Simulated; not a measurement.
# KB5F: one candidate of a structure search, part 2 of 3

Where does this trial cell of KB5F go when cell and atoms are let free?

DFT PBE, scalar-relativistic, plane waves, PAW. The steps go on from the part before.

## (4) Coarse relaxation

Input file input.yaml:

```yaml
crystal:
  lattice:
    - [4.85477437, 0.0, 0.0]
    - [-2.42738719, 4.20435793, 0.0]
    - [0.0, 0.0, 6.48155644]
  atoms:
    - { symbol: K, position: [0.0, 0.0, 0.0] }
    - { symbol: B, position: [0.5, 0.0, 0.0] }
    - { symbol: B, position: [0.0, 0.5, 0.0] }
    - { symbol: B, position: [0.5, 0.5, 0.0] }
    - { symbol: B, position: [0.33333333, 0.66666667, 0.0] }
    - { symbol: B, position: [0.66666667, 0.33333333, 0.0] }
    - { symbol: F, position: [0.0, 0.0, 0.5], spin: 1.0 }
basis:
  ecutwfc: 420
kpoints:
  mp_grid: { grid: [6, 6, 4] }
hamiltonian:
  xc: pbe
scf:
  occupations: { method: gaussian, width: 0.1 }
  lower_state_search: "off"
output:
  forces: true
  stress: true
  eigenvalues: true
  populations: true
magnetization:
  spin_polarized: true
relax:
  adjacent_minimum: "off"
  f_tol: 0.04
  max_steps: 70
  cell: { stress_tol: 0.4 }
```

On the command line:

```sh
$ dft run input.yaml --threads 1 --pin off --max-ram 2048MiB --backend cpu --events-out ev --progress --plain --runs-dir out
```

What it wrote:

```text
Warning: RAYON_NUM_THREADS=1 ignored (pool sized by the plan → 1); use --threads N
Engine: dft, aarch64-unknown-linux-gnu
Pseudopotentials: kind: paw
Pseudopotential: K, paw, valence charge 9, recommended cutoff 420 eV (normal), K.paw
Pseudopotential: B, paw, valence charge 3, recommended cutoff 420 eV (normal), B.paw
Pseudopotential: F, paw, valence charge 7, recommended cutoff 420 eV (normal), F.paw
Functional definition: PBE
  parameter kappa = 0.804
  parameter beta = 0.06672455060314922
  exchange = pbe_x(kappa = kappa, mu = beta*pi^2/3)
  correlation = pbe_c(beta = beta)
Crystal: 7 atoms, lattice volume = 132.296 Å³
Basis set: ecut = 420 eV, 2559 PW (Γ), exchange–correlation on 72×72×90 points (8 copies of the dense FFT grid, shifted against one another)
Bands: 23, of which v1, the nominal top of the filled ones, is band 16 counted from 1 (15 counted from 0)
Symmetry: 24 space group operations
Space group: P6/mmm (ITA 191), of the structure as read, at distance tolerance 5.1e-5 Å
Magnetic group: BNS 191.233 (UNI 1463), of the structure as read, at distance tolerance 5.1e-5 Å
k-points: 21 of 144
Non-local potential: K, projectors of the file, l = 0: 3, l = 1: 2, l = 2: 2
Non-local potential: B, projectors of the file, l = 0: 2, l = 1: 2, l = 2: 1
Non-local potential: F, projectors of the file, l = 0: 2, l = 1: 2, l = 2: 1
PAW form: soft (Blöchl's): semilocal exchange-correlation on the pseudo side does not see the compensation charge
PAW one-centre angular grid: K, 110 points (default); XC on 64 Gauss nodes
PAW one-centre angular grid: B, 110 points (default); XC on 64 Gauss nodes
PAW one-centre angular grid: F, 110 points (default); XC on 64 Gauss nodes
Initial density: superposition of atomic densities (chi_scale 0.1, normalization cell, long waves kept (reshape's long-wave potential 0.47 eV rms))
Starting moments: Σ|m| = 1 μB on 1 of 7 sites
Initial wavefunctions: pseudopotential atomic-orbital guess
Functional: x = pbe(κ = 0.804, μ = 0.2195149727645171), c = pbe(β = 0.06672455060314922)
SCF iter   1: F=—  HF=-3189.399358 eV  |F-HF|=—  |Δ(HF+E_count)|=         —  Δρ=2.41e-1 (↑2.41e-1 ↓1.81e-1)  dr2=4.65e2  dr2_m=1.30e0  M=-0.000 μB ∫|m|=0.021 μB  β_m=0.30  ethr=3.10e-3  ⟨swp⟩=10.3  Hψ=7131  notcnv=0  defer=9
preconditioner: auto → none  [metal: Δε(μ)=0.086 eV  Ē_g=14.725 eV  σ=0.100 eV  W_gap=0.46  n_scr=22 (ndim 8)  ℏωp=17.4 eV  f_vac=0.188  D(μ)=2.53/eV (n_scr^D=20)  sad-step TF]
SCF iter   2: F=—  HF=-3123.421896 eV  |F-HF|=—  |Δ(HF+E_count)|=    6.60e1  Δρ=1.03e-1 (↑7.01e-2 ↓1.03e-1)  dr2=2.75e1  dr2_m=5.27e-1  M=0.003 μB ∫|m|=0.090 μB  β_m=0.30  ethr=3.10e-3  ⟨swp⟩=4.7  Hψ=4376  notcnv=0  defer=81
preconditioner: auto → Resta (q_TF=auto, 2.142 Å⁻¹)  ε∞=3.0  [insulator: Δε(μ)=0.331 eV  Ē_g=11.742 eV  σ=0.100 eV  W_gap=0.81  n_scr=22 (ndim 8)  ℏωp=16.8 eV  f_vac=0.104  D(μ)=1.18/eV (n_scr^D=2)  ε∞_Penn≈3.0]
spin=Collinear: Resta preconditioning applied to the charge; magnetization (m = ρ↑ − ρ↓) channel mixes plain (no charge-response kernel on spin).
SCF iter   3: F=—  HF=-3118.081938 eV  |F-HF|=—  |Δ(HF+E_count)|=    5.34e0  Δρ=6.03e-2 (↑3.60e-2 ↓6.03e-2)  dr2=1.71e1  dr2_m=1.47e0  M=1.356 μB ∫|m|=1.364 μB  β_m=1.00  ethr=3.10e-3  ⟨swp⟩=4.4  Hψ=2377  notcnv=0  defer=113
SCF iter   4: F=—  HF=-3115.625791 eV  |F-HF|=—  |Δ(HF+E_count)|=    2.46e0  Δρ=8.14e-2 (↑1.45e-2 ↓8.14e-2)  dr2=6.65e0  dr2_m=2.51e0  M=0.003 μB ∫|m|=0.165 μB  β_m=0.30  ethr=3.10e-3  ⟨swp⟩=3.9  Hψ=2446  notcnv=0  defer=77
SCF iter   5: F=—  HF=-3115.153156 eV  |F-HF|=—  |Δ(HF+E_count)|=   4.73e-1  Δρ=5.43e-2 (↑1.30e-2 ↓5.43e-2)  dr2=3.54e0  dr2_m=1.21e0  M=0.006 μB ∫|m|=0.138 μB  β_m=0.30  ethr=3.10e-3  ⟨swp⟩=2.1  Hψ=1993  notcnv=0  defer=112
SCF iter   6: F=—  HF=-3115.001549 eV  |F-HF|=—  |Δ(HF+E_count)|=   1.52e-1  Δρ=1.66e-2 (↑1.66e-2 ↓1.14e-2)  dr2=1.19e0  dr2_m=9.21e-3  M=0.611 μB ∫|m|=0.631 μB  β_m=1.00  ethr=3.10e-3  ⟨swp⟩=2.1  Hψ=2110  notcnv=0  defer=113
SCF iter   7: F=—  HF=-3114.910079 eV  |F-HF|=—  |Δ(HF+E_count)|=   9.15e-2  Δρ=1.01e-2 (↑1.01e-2 ↓8.98e-3)  dr2=6.63e-1  dr2_m=4.12e-4  M=0.611 μB ∫|m|=0.625 μB  β_m=0.30  ethr=3.10e-3  ⟨swp⟩=1.5  Hψ=1327  notcnv=0  defer=103
SCF iter   8: F=—  HF=-3114.869857 eV  |F-HF|=—  |Δ(HF+E_count)|=   4.02e-2  Δρ=7.83e-3 (↑7.83e-3 ↓7.43e-3)  dr2=5.39e-3  dr2_m=6.91e-2  M=0.373 μB ∫|m|=0.404 μB  β_m=0.30  ethr=2.14e-3  ⟨swp⟩=1.2  Hψ=890  notcnv=0  defer=103
Mixer restart at iter 8: flushing history
spin-set hold released at iteration 8 (site moments contracting): the magnetisation degrees of freedom join the quasi-Newton model from the next iteration; the mixer history was flushed
SCF iter   9: F=—  HF=-3114.885519 eV  |F-HF|=—  |Δ(HF+E_count)|=   1.57e-2  Δρ=8.07e-3 (↑5.65e-3 ↓8.07e-3)  dr2=2.24e-2  dr2_m=5.61e-2  M=0.328 μB ∫|m|=0.367 μB  β_m=0.30  ethr=1.74e-5  ⟨swp⟩=2.0  Hψ=1634  notcnv=0  defer=103
SCF iter  10: F=—  HF=-3114.896034 eV  |F-HF|=—  |Δ(HF+E_count)|=   1.05e-2  Δρ=4.82e-3 (↑4.82e-3 ↓2.06e-3)  dr2=7.33e-2  dr2_m=2.46e-3  M=0.454 μB ∫|m|=0.469 μB  β_m=0.06  ethr=1.74e-5  ⟨swp⟩=2.0  Hψ=1428  notcnv=0  defer=103
SCF iter  11: F=—  HF=-3114.896646 eV  |F-HF|=—  |Δ(HF+E_count)|=   6.13e-4  Δρ=3.58e-3 (↑3.58e-3 ↓2.72e-3)  dr2=1.81e-3  dr2_m=1.17e-2  M=0.365 μB ∫|m|=0.391 μB  β_m=0.29  ethr=1.74e-5  ⟨swp⟩=1.5  Hψ=1332  notcnv=0  defer=103
SCF iter  12: F=—  HF=-3114.902449 eV  |F-HF|=—  |Δ(HF+E_count)|=   5.80e-3  Δρ=1.77e-3 (↑1.22e-3 ↓1.77e-3)  dr2=3.32e-3  dr2_m=2.56e-3  M=0.337 μB ∫|m|=0.370 μB  β_m=0.59  ethr=5.83e-6  ⟨swp⟩=2.0  Hψ=1543  notcnv=0  defer=103
SCF iter  13: F=—  HF=-3114.903444 eV  |F-HF|=—  |Δ(HF+E_count)|=   9.95e-4  Δρ=1.13e-3 (↑2.06e-4 ↓1.13e-3)  dr2=3.11e-3  dr2_m=3.08e-4  M=0.334 μB ∫|m|=0.367 μB  β_m=0.69  ethr=5.83e-6  ⟨swp⟩=2.0  Hψ=1487  notcnv=0  defer=103
SCF iter  14: F=—  HF=-3114.903348 eV  |F-HF|=—  |Δ(HF+E_count)|=   9.64e-5  Δρ=1.32e-4 (↑5.27e-5 ↓1.32e-4)  dr2=4.62e-5  dr2_m=3.70e-6  M=0.352 μB ∫|m|=0.382 μB  β_m=0.85  ethr=5.83e-6  ⟨swp⟩=1.0  Hψ=885  notcnv=0  defer=103
SCF iter  15: F=—  HF=-3114.903203 eV  |F-HF|=—  |Δ(HF+E_count)|=   1.45e-4  Δρ=1.01e-4 (↑1.56e-5 ↓1.01e-4)  dr2=2.34e-5  dr2_m=3.10e-6  M=0.351 μB ∫|m|=0.383 μB  β_m=0.91  ethr=1.49e-7  ⟨swp⟩=2.0  Hψ=1365  notcnv=0  defer=103
SCF iter  16: F=—  HF=-3114.903202 eV  |F-HF|=—  |Δ(HF+E_count)|=   7.85e-7  Δρ=1.13e-5 (↑2.34e-6 ↓1.13e-5)  dr2=3.84e-7  dr2_m=3.83e-8  M=0.350 μB ∫|m|=0.382 μB  β_m=0.95  ethr=7.56e-8  ⟨swp⟩=1.0  Hψ=863  notcnv=0  defer=103
SCF iter  17: F=-3114.903202 eV  HF=-3114.903202 eV  |F-HF|=3.52e-10  |Δ(HF+E_count)|=   3.20e-8  Δρ=6.07e-7 (↑6.07e-7 ↓4.69e-7)  dr2=1.39e-9  dr2_m=1.50e-10  M=0.350 μB ∫|m|=0.382 μB  ethr=3.23e-10  ⟨swp⟩=13.2  Hψ=5759  notcnv=0
SCF 1 converged in 17 iterations: F = -3114.903202 eV  dr2 = 1.39e-9
relax step   1: F+E_penalty+E_count = -3114.90320172 eV  Δ(F+E_penalty+E_count) = +0.000e0 eV  max|allowed force component| = 3.436e-17 eV/Å  Δτ_max = 0.0000 Å  P = +27.128 GPa  Ω = 132.296 Å³  (17 SCF iters, dr2 threshold 1.00e-7 eV, accepted)
[... from here on, the SCF cycles and remarks between the steps are left out ...]
relax step   2: F+E_penalty+E_count = -3117.60618718 eV  Δ(F+E_penalty+E_count) = -2.703e0 eV  max|allowed force component| = 3.965e-17 eV/Å  Δτ_max = 0.0000 Å  P = +13.849 GPa  Ω = 143.620 Å³  energy of the carried Pulay correction = -1.125e-2 eV  (12 SCF iters, dr2 threshold 7.00e-7 eV, accepted)
relax step   3: F+E_penalty+E_count = -3119.07188009 eV  Δ(F+E_penalty+E_count) = -1.466e0 eV  max|allowed force component| = 7.401e-17 eV/Å  Δτ_max = 0.0000 Å  P = +4.664 GPa  Ω = 151.202 Å³  energy of the carried Pulay correction = -1.760e-2 eV  (12 SCF iters, dr2 threshold 7.00e-7 eV, accepted)
relax step   4: F+E_penalty+E_count = -3119.61273949 eV  Δ(F+E_penalty+E_count) = -5.409e-1 eV  max|allowed force component| = 7.401e-17 eV/Å  Δτ_max = 0.0000 Å  P = +0.705 GPa  Ω = 150.398 Å³  energy of the carried Pulay correction = -1.574e-2 eV  (13 SCF iters, dr2 threshold 7.00e-7 eV, accepted)
relax step   5: F+E_penalty+E_count = -3119.94146707 eV  Δ(F+E_penalty+E_count) = -3.287e-1 eV  max|allowed force component| = 1.110e-16 eV/Å  Δτ_max = 0.0000 Å  P = -0.914 GPa  Ω = 145.277 Å³  energy of the carried Pulay correction = -9.790e-3 eV  (14 SCF iters, dr2 threshold 7.00e-7 eV, accepted)
relax step   6: F+E_penalty+E_count = -3120.20181701 eV  Δ(F+E_penalty+E_count) = -2.603e-1 eV  max|allowed force component| = 5.551e-17 eV/Å  Δτ_max = 0.0000 Å  P = -1.303 GPa  Ω = 138.307 Å³  energy of the carried Pulay correction = -1.844e-3 eV  (9 SCF iters, dr2 threshold 7.00e-7 eV, accepted)
relax step   7: F+E_penalty+E_count = -3120.37636646 eV  Δ(F+E_penalty+E_count) = -1.745e-1 eV  max|allowed force component| = 7.930e-17 eV/Å  Δτ_max = 0.0000 Å  P = -0.799 GPa  Ω = 130.449 Å³  energy of the carried Pulay correction = +7.398e-3 eV  (10 SCF iters, dr2 threshold 7.00e-7 eV, accepted)
relax step   8: F+E_penalty+E_count = -3120.39959225 eV  Δ(F+E_penalty+E_count) = -2.323e-2 eV  max|allowed force component| = 2.776e-17 eV/Å  Δτ_max = 0.0000 Å  P = -0.357 GPa  Ω = 127.964 Å³  energy of the carried Pulay correction = +1.039e-2 eV  (7 SCF iters, dr2 threshold 7.00e-7 eV, accepted)
relax step   9: F+E_penalty+E_count = -3120.40591929 eV  Δ(F+E_penalty+E_count) = -6.327e-3 eV  max|allowed force component| = 3.569e-17 eV/Å  Δτ_max = 0.0000 Å  P = +0.007 GPa  Ω = 126.204 Å³  energy of the carried Pulay correction = +1.253e-2 eV  (7 SCF iters, dr2 threshold 7.00e-7 eV, accepted)
relax step  10: F+E_penalty+E_count = -3120.52807976 eV  Δ(F+E_penalty+E_count) = -1.222e-1 eV  max|allowed force component| = 4.362e-17 eV/Å  Δτ_max = 0.0000 Å  P = +1.079 GPa  Ω = 126.204 Å³  stress off target by 1.62e0 GPa  SCF on the basis re-selected at this cell (its energy is not comparable with the rows above)  (7 SCF iters)
relax step  11: F+E_penalty+E_count = -3120.53434397 eV  Δ(F+E_penalty+E_count) = -6.264e-3 eV  max|allowed force component| = 3.172e-17 eV/Å  Δτ_max = 0.0000 Å  P = -0.057 GPa  Ω = 127.880 Å³  energy of the carried Pulay correction = -1.933e-3 eV  (7 SCF iters, dr2 threshold 7.00e-7 eV, accepted)
relax step  12: F+E_penalty+E_count = -3120.53651447 eV  Δ(F+E_penalty+E_count) = -2.171e-3 eV  max|allowed force component| = 6.212e-17 eV/Å  Δτ_max = 0.0000 Å  P = -0.027 GPa  Ω = 127.880 Å³  stress off target by 6.18e-2 GPa  SCF on the basis re-selected at this cell (its energy is not comparable with the rows above)  (4 SCF iters)
basis re-selected at this cell: Δ(F+E_penalty+E_count) = -2.171e-3 eV, ΔP = +0.030 GPa vs the last step (what re-selecting the basis moved, of the pressure what is left beyond the Pulay correction that the steps carried, after the strain that the cell walked since its last selection, with what the two solves' SCF thresholds leave and, on support functions, any second-order correction that the steps lacked; it is no measure of the basis error at this ecutwfc). This SCF's stress stands 6.18e-2 GPa from its target on what of the cell is left free (relax.cell.stress_tol is 4.00e-1 GPa) and its largest allowed force component is 6.21e-17 eV/Å (relax.f_tol is 4.00e-2 eV/Å): within both
SCF converged after 4 iterations
Magnetization: 0.0000 μB (15.5000 up, 15.5000 down)
Absolute magnetization: 0.0000 μB (∫|ρ↑−ρ↓|, with the PAW one-centre terms)
Spin contamination: 0.0000 ħ² per cell (⟨S²⟩ above its minimum at these occupations)
Per-site moments (μB) at R_I (Å): [(1.5577716586963872e-10, 0.976115782605268), (1.7377291700329277e-8, 0.6651436523787412), (1.7377291715091804e-8, 0.6651436523787412), (1.7377291625577663e-8, 0.6651436523787412), (-1.8732426166902812e-8, 0.6651436523787412), (-1.873242616690281e-8, 0.6651436523787412), (-2.1122164769814203e-8, 0.976115782605268)]
Free energy (F): -3120.536514 eV
Harris-Foulkes:  -3120.536514 eV  (|F-HF|=4.26e-9)
Internal energy: -3120.533190 eV  (E = F + TS)
E sigma→0 (E₀):  -3120.534852 eV
Entropy (-TS):   -0.003325 eV (-0.475 meV/atom)
Fermi energy:    1.198013 eV
--- Per-component energies (eV) ---
  E_band       = -211.858415
  E_kinetic    = 683.349907
  E_local      = -1900.061640  (includes V_loc(G=0)·N_el)
  E_nonlocal   = 151.982430
  E_hartree    = 703.811391
  E_xc         = -367.311214
  E_vxc        = -446.271112  (∫ρ·V_xc dr)
  E_paw        = -1375.487466  (= ΣΔE_a)
  E_vpaw       = -108.483255  (= ΣTr[D̂ρ^β])
  E_aug_tail   = 0.002041  (compensation charges beyond the density's cutoff)
  E_ewald      = -1016.818637
  E_smearing   = -0.003325  (= −TS)
  E_closure    = -0.000000  (closes the sum)
  Σ components = -3120.536514   (vs F -3120.536514, Δ=0.00e0)
--- Forces (eV/Å), atoms counted from 1 ---
  atom   1  K      0.00000000    -0.00000000     0.00000000
  atom   2  B      0.00000000    -0.00000000     0.00000000
  atom   3  B     -0.00000000     0.00000000     0.00000000
  atom   4  B      0.00000000     0.00000000     0.00000000
  atom   5  B     -0.00000000     0.00000000     0.00000000
  atom   6  B      0.00000000    -0.00000000     0.00000000
  atom   7  F      0.00000000     0.00000000     0.00000000
  max |Σ_I F_I| component: 1.85e-17 eV/Å
--- Stress (GPa, compression-positive) ---
       -0.061826       0.000000       0.000000
        0.000000      -0.061826       0.000000
        0.000000       0.000000       0.041764
  P = ⅓ Tr σ = -0.0273 GPa (-0.273 kbar)
--- Band table (eV; the first three rows and the last of 42) ---
  k-point 0 ↑: bands = ["-27.3294", "-18.1690", "-11.2090", "-11.2090", "-10.6755", "-8.8160", "-6.2145", "-4.8081", "-4.8081", "-2.1589", "-2.1589", "-0.7017", "0.3402", "0.3402", "0.6657", "3.7592", "3.7592", "3.7807", "3.7807", "3.8607", "5.6365", "6.6006", "8.2021"]
  k-point 1 ↑: bands = ["-27.3236", "-18.2386", "-11.2048", "-11.2048", "-10.4574", "-8.7898", "-6.2000", "-4.7890", "-4.7890", "-2.1446", "-2.1446", "-0.9533", "0.1810", "0.2701", "0.2701", "3.5560", "3.5560", "3.6319", "3.7738", "3.7738", "5.6438", "7.4976", "8.4149"]
  k-point 2 ↑: bands = ["-27.3178", "-18.3062", "-11.2006", "-11.2006", "-10.2315", "-8.7633", "-6.1856", "-4.7698", "-4.7698", "-2.1298", "-2.1298", "-1.1803", "-0.2783", "0.2003", "0.2003", "3.3685", "3.3685", "3.4251", "3.7679", "3.7679", "5.6511", "8.0845", "9.1434"]
  k-point 20 ↓: bands = ["-27.3171", "-18.3056", "-11.3092", "-11.3092", "-10.2269", "-7.6218", "-7.6218", "-5.1757", "-2.8350", "-2.8350", "-1.1769", "-0.4555", "-0.4555", "-0.2864", "0.6912", "0.6912", "1.9122", "3.2176", "3.3377", "3.3377", "7.9767", "7.9767", "10.1324"]
--- Relaxed structure (10 steps of the walk, 10 accepted, 2 SCFs on fresh bases) ---
  F+E_penalty+E_count = -3120.53651447 eV   max|allowed force component| = 6.212e-17 eV/Å   (the final SCF, on the basis selected at the relaxed cell)
  cell:  # Å, volume = 127.8799 Å³
    - [5.58575806182745, 3.3214097165102482e-9, 0.0]
    - [-2.79287903379015, 4.837408379275595, 0.0]
    - [0.0, 0.0, 4.7326825823285725]
  atoms:
    - { symbol: K, position: [-4.633107019332928e-34, -2.654406776605519e-34, 0.0] }
    - { symbol: B, position: [0.5, 0.0, 0.0] }
    - { symbol: B, position: [0.0, 0.5, 0.0] }
    - { symbol: B, position: [0.5, 0.5, 0.0] }
    - { symbol: B, position: [0.33333333333333326, 0.6666666666666665, 0.0] }
    - { symbol: B, position: [0.6666666666666666, 0.3333333333333333, 0.0] }
    - { symbol: F, position: [6.392650802029864e-35, -6.884824985345905e-35, 0.5] }
--- Löwdin populations: 7 sites ---
  site symbol       q [e]    m [muB]
     0      K      8.0522     0.0000
     1      B      2.7091     0.0000
     2      B      2.7091     0.0000
     3      B      2.7091     0.0000
     4      B      3.3788    -0.0000
     5      B      3.3788    -0.0000
     6      F      7.7619    -0.0000
  spilling = 0.009716 (of n_electrons = 31.000000)
```

Run time: 2.4 min. Hardware: 1 thread of Arm Neoverse V1, shared host; peak memory 0.44 GiB.

Relaxation path:

```
step  energy from step 1 (eV/cell)  largest force component (eV/Å)  pressure (GPa)  volume (Å³)
   1                        0.0000                          0.0000           27.13       132.30
   2                       -2.7030                          0.0000           13.85       143.62
   3                       -4.1687                          0.0000            4.66       151.20
   4                       -4.7095                          0.0000            0.70       150.40
   5                       -5.0383                          0.0000           -0.91       145.28
   6                       -5.2986                          0.0000           -1.30       138.31
   7                       -5.4732                          0.0000           -0.80       130.45
   8                       -5.4964                          0.0000           -0.36       127.96
   9                       -5.5027                          0.0000            0.01       126.20
  10                       -5.6249                          0.0000            1.08       126.20
  11                       -5.6311                          0.0000           -0.06       127.88
  12                       -5.6333                          0.0000           -0.03       127.88
```

Step 1 is the start. Steps 10, 12 each repeat the geometry before them on a plane-wave basis chosen anew, so the energy can jump there without any move.

|  | before | after | change |
| --- | --- | --- | --- |
| a (Å) | 4.855 | 5.586 | +15.1 % |
| b (Å) | 4.855 | 5.586 | +15.1 % |
| c (Å) | 6.482 | 4.733 | -27.0 % |
| volume (Å³/atom) | 18.90 | 18.27 | -3.3 % |
| shortest distance (Å) | 1.401 | 1.612 | +15.1 % |
| space group (0.01 Å) | P6/mmm | P6/mmm | same |

Forces and stress were held to the start's 24 operations: a distortion of lower symmetry was not tested.

Per atom:

```
atom  Löwdin electrons
  K1              8.05
  B2              2.71
  B3              2.71
  B4              2.71
  B5              3.38
  B6              3.38
  F7              7.76
```

The Löwdin counts miss 0.30 of the 31 electrons, which the atomic orbitals do not span, so they are no charges.

[end of part 2 of 3]
